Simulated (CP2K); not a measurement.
# IPEA1-xTB run of C4H7As (SMILES C#CC(C)[AsH2])

Aim: the energy change on altering one bond length of C4H7As at IPEA1-xTB, from 2 runs. 

The calculation is run with CP2K 2026.2.

2 further runs of the same task are left out: 1 that didn't finish, 1 set aside as unsound or not needed.

## (1) The system as given

C4H7As: 12 atoms, total charge 0, spin state singlet. As SMILES, `C#CC(C)[AsH2]`. Geometry: a GFN2-xTB relaxation, a rough one for these elements and not checked as a minimum. This is one conformer, not always the lowest.

Bond lengths: C1–C2 1.199 Å, C2–C3 1.441 Å, C3–C4 1.530 Å, C3–As5 2.017 Å, C1–H6 1.049 Å, C3–H7 1.099 Å, C4–H8 1.090 Å, C4–H9 1.092 Å, C4–H10 1.091 Å, As5–H11 1.501 Å, As5–H12 1.502 Å. Some angles: C1–C2–C3 178.2°, C2–C3–C4 111.2°, C2–C3–As5 110.8°, C4–C3–As5 109.8°, C2–C1–H6 178.7°, C2–C3–H7 108.8°, C4–C3–H7 109.4°, As5–C3–H7 106.8°, C3–C4–H8 110.9°, C3–C4–H9 110.3°.

## (2) The energy at IPEA1-xTB

Contents of calc.inp:

```
&FORCE_EVAL
  METHOD QS
  &DFT
    # Quickstep
    &QS
      METHOD XTB
      EPS_DEFAULT 1.0E-10
      &XTB
        GFN_TYPE TBLITE
        &TBLITE
          METHOD IPEA1
        &END TBLITE
        CHECK_ATOMIC_CHARGES F
      &END XTB
    &END QS
    # no periodic images
    &POISSON
      PERIODIC NONE
      POISSON_SOLVER ANALYTIC
    &END POISSON
    # self-consistent field
    &SCF
      SCF_GUESS ATOMIC
      EPS_SCF 1.0E-07
      MAX_SCF 150
      ADDED_MOS 4
      &DIAGONALIZATION
        ALGORITHM STANDARD
      &END DIAGONALIZATION
      &MIXING
        METHOD DIRECT_P_MIXING
        ALPHA 0.4
      &END MIXING
      &SMEAR ON
        METHOD FERMI_DIRAC
        ELECTRONIC_TEMPERATURE [K] 300
      &END SMEAR
    &END SCF
    # extra output
    &PRINT
      &MOMENTS
        PERIODIC F
        REFERENCE COM
        MAX_MOMENT 1
      &END MOMENTS
      &MO ON
        ENERGIES T
        OCCUPATION_NUMBERS T
        NDIGITS 6
        &EACH
          QS_SCF 0
        &END EACH
        ADD_LAST NUMERIC
      &END MO
      &HIRSHFELD OFF
      &END HIRSHFELD
    &END PRINT
  &END DFT
  &SUBSYS
    # box in angstrom
    &CELL
      ABC 19.8 20.2 20.3
      PERIODIC NONE
    &END CELL
    &COORD
      C     -1.371240     1.830390    -0.241860
      C     -0.476230     1.033510    -0.220670
      C      0.571150     0.044400    -0.179280
      C      0.836860    -0.419980     1.253600
      As     0.103340    -1.541080    -1.334490
      H     -2.138940     2.545390    -0.253200
      H      1.488110     0.482960    -0.597480
      H      1.140070     0.416210     1.883140
      H      1.628310    -1.171720     1.266710
      H     -0.065330    -0.860230     1.679920
      H     -0.421980    -0.694770    -2.457650
      H     -1.294120    -1.665090    -0.798750
    &END COORD
    &TOPOLOGY
      &CENTER_COORDINATES
      &END CENTER_COORDINATES
    &END TOPOLOGY
  &END SUBSYS
&END FORCE_EVAL

&GLOBAL
  PROJECT_NAME calc
  RUN_TYPE ENERGY
  PRINT_LEVEL MEDIUM
&END GLOBAL
```

Command:

```sh
OMP_NUM_THREADS=1 cp2k.psmp -i calc.inp -o calc.out
```

The log of the run:

```text
CP2K| version string:                                       CP2K version 2026.2
[...]
 GLOBAL| Method name                                                        CP2K
[...]
 GLOBAL| Run type                                                         ENERGY
[...]
                             - Atoms:                                         12
[...]
                             - Spherical basis functions:                     43
[...]
 Number of electrons:                                                         28
[...]
  *** SCF run converged in    14 steps ***
[...]
  Fermi energy:                                                -0.25933417015375
[...]
 TB_DIPOLE| Moment [Debye]          0.25713950      -0.14011697       0.04609836
 TB_DIPOLE| Derivative [a.u.]       0.00000000       0.00000000       0.00000000
[...]
 ENERGY| Total FORCE_EVAL ( QS ) energy [hartree]            -16.312013729587125
[...]
```

Wall time 0.46 s (1 thread of Arm Neoverse N1, shared host); peak memory 0.14 GiB.

## (3) The distorted shape

Contents of qs.inp:

```
&GLOBAL
   PROJECT_NAME qs
   RUN_TYPE ENERGY
   PRINT_LEVEL MEDIUM
&END GLOBAL

&FORCE_EVAL
   METHOD QS
   &DFT
      &QS
         METHOD XTB
         EPS_DEFAULT 1.0E-10
         &XTB
            GFN_TYPE TBLITE
            &TBLITE
               METHOD IPEA1
            &END TBLITE
            CHECK_ATOMIC_CHARGES F
         &END XTB
      &END QS
      # no periodic images
      &POISSON
         PERIODIC NONE
         POISSON_SOLVER ANALYTIC
      &END POISSON
      # SCF settings
      &SCF
         SCF_GUESS ATOMIC
         EPS_SCF 1.0E-07
         MAX_SCF 150
         ADDED_MOS 4
         &DIAGONALIZATION
            ALGORITHM STANDARD
         &END DIAGONALIZATION
         &MIXING
            METHOD DIRECT_P_MIXING
            ALPHA 0.4
         &END MIXING
         &SMEAR ON
            METHOD FERMI_DIRAC
            ELECTRONIC_TEMPERATURE [K] 300
         &END SMEAR
      &END SCF
      # extra output
      &PRINT
         &MOMENTS
            PERIODIC F
            REFERENCE COM
            MAX_MOMENT 1
         &END MOMENTS
         &MO ON
            ENERGIES T
            OCCUPATION_NUMBERS T
            NDIGITS 6
            &EACH
               QS_SCF 0
            &END EACH
            ADD_LAST NUMERIC
         &END MO
         &HIRSHFELD OFF
         &END HIRSHFELD
      &END PRINT
   &END DFT
   &SUBSYS
      # vacuum box
      &CELL
         ABC 19.7 20.1 20.3
         PERIODIC NONE
      &END CELL
      &COORD
         C     -1.281746     1.750708    -0.239741
         C     -0.476230     1.033510    -0.220670
         C      0.571150     0.044400    -0.179280
         C      0.836860    -0.419980     1.253600
         As     0.103340    -1.541080    -1.334490
         H     -2.049446     2.465708    -0.251081
         H      1.488110     0.482960    -0.597480
         H      1.140070     0.416210     1.883140
         H      1.628310    -1.171720     1.266710
         H     -0.065330    -0.860230     1.679920
         H     -0.421980    -0.694770    -2.457650
         H     -1.294120    -1.665090    -0.798750
      &END COORD
      &TOPOLOGY
         &CENTER_COORDINATES
         &END CENTER_COORDINATES
      &END TOPOLOGY
   &END SUBSYS
&END FORCE_EVAL
```

Command:

```sh
OMP_NUM_THREADS=1 cp2k.psmp -i qs.inp > qs.out 2>&1
```

The log of the run:

```text
CP2K| version string:                                       CP2K version 2026.2
[...]
 GLOBAL| Method name                                                        CP2K
[...]
 GLOBAL| Run type                                                         ENERGY
[...]
                             - Atoms:                                         12
[...]
                             - Spherical basis functions:                     43
[...]
 Number of electrons:                                                         28
[...]
  *** SCF run converged in    12 steps ***
[...]
  Fermi energy:                                                -0.25804250535968
[...]
 TB_DIPOLE| Moment [Debye]          0.19753895      -0.08004770       0.04321759
 TB_DIPOLE| Derivative [a.u.]       0.00000000       0.00000000       0.00000000
[...]
 ENERGY| Total FORCE_EVAL ( QS ) energy [hartree]            -16.265088126147599
[...]
```

Run time: 0.46 s. Hardware: 1 thread of Arm Neoverse N1, shared host; peak memory 0.14 GiB.

## (4) Results

Level: IPEA1-xTB.

| quantity | value |
| --- | --- |
| first shape: total energy | -16.31201 Eh |
| first shape: dipole moment (from atomic charges alone) | 0.30 D |
| first shape: HOMO energy | -11.15 eV |
| first shape: LUMO energy | -6.16 eV |
| first shape: HOMO–LUMO gap | 4.99 eV |
| distorted shape: total energy | -16.26509 Eh |
| distorted shape: dipole moment (from atomic charges alone) | 0.22 D |
| distorted shape: HOMO energy | -11.31 eV |
| distorted shape: LUMO energy | -6.13 eV |
| distorted shape: HOMO–LUMO gap | 5.18 eV |
| energy change with the C1–C2 bond shortened from 1.199 to 1.079 Å | 1.277 eV |

In words: With the C1–C2 bond shortened from 1.199 to 1.079 Å the energy rises by 1.28 eV (29 kcal/mol). The first shape isn't relaxed at this level, so the change isn't measured from a minimum. The dipole (first shape) comes from point charges on the atoms alone, without atomic dipoles, so it is partial. The dipole (distorted shape) comes from point charges on the atoms alone, without atomic dipoles, so it is partial.
